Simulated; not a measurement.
# SrZn2As2: the cost of one run

Program: an electronic-structure code. Level of theory: DFT PBE, scalar-relativistic, plane waves, PAW. These are calculated values, not measurements.

### 1 The structure to begin with

Symmetry: P-3m1, No. 164, trigonal system. Conventional cell: a = 4.216 Å, b = 4.216 Å, c = 7.271 Å, α = 90.00°, β = 90.00°, γ = 120.00°. Around Sr (site symmetry -3m) lie 6 As at 3.14 Å. Zn (site symmetry 3m) has 4 As at 2.54 to 2.59 Å in its first shell of neighbours. As (site symmetry 3m) has 4 Zn at 2.54 to 2.59 Å and 3 Sr at 3.14 Å in its first shell of neighbours.

As a file:

```cif
data_structure
_symmetry_space_group_name_H-M 'P 1'
_symmetry_Int_Tables_number 1
_cell_length_a 4.2159
_cell_length_b 4.2159
_cell_length_c 7.2710
_cell_angle_alpha 90.000
_cell_angle_beta 90.000
_cell_angle_gamma 120.000
_cell_volume 111.92
loop_
_atom_site_label
_atom_site_type_symbol
_atom_site_fract_x
_atom_site_fract_y
_atom_site_fract_z
_atom_site_occupancy
Sr1 Sr 0.00000 0.00000 0.00000 1
Zn1 Zn 0.66667 0.33333 0.37132 1
Zn2 Zn 0.33333 0.66667 0.62868 1
As1 As 0.66667 0.33333 0.72790 1
As2 As 0.33333 0.66667 0.27210 1
```

(A quick probe on a coarse mesh, which set the mesh and smearing, is not shown.)

### 3 Relaxing cell and atoms

The input, input.yaml:

```yaml
crystal:
  lattice:
    - [4.2158774965, 0.0, 0.0]
    - [-2.1079387482, 3.6510570112, 0.0]
    - [0.0, 0.0, 7.27099062]
  atoms:
    - { symbol: Sr, position: [0.0, 0.0, 0.0] }
    - { symbol: Zn, position: [0.66666667, 0.33333333, 0.37131616] }
    - { symbol: Zn, position: [0.33333333, 0.66666667, 0.62868384] }
    - { symbol: As, position: [0.66666667, 0.33333333, 0.72789612] }
    - { symbol: As, position: [0.33333333, 0.66666667, 0.27210388] }
basis:
  ecutwfc: 420
kpoints:
  mp_grid: { grid: [12, 12, 6] }
hamiltonian:
  xc: pbe
scf:
  occupations: { method: gaussian, width: 0.02 }
output:
  forces: true
  stress: true
  eigenvalues: true
relax:
  adjacent_minimum: "off"
  f_tol: 0.01
  max_steps: 80
  cell: { stress_tol: 0.05 }
```

Launch:

```console
dft run input.yaml --threads 1 --pin off --max-ram 2560MiB --backend cpu --events-out ev --progress --plain --runs-dir out
```

What time and memory should one allow on 1 thread of Arm Neoverse V2, shared host?

About 2.5 min, with a peak of 0.62 GiB.
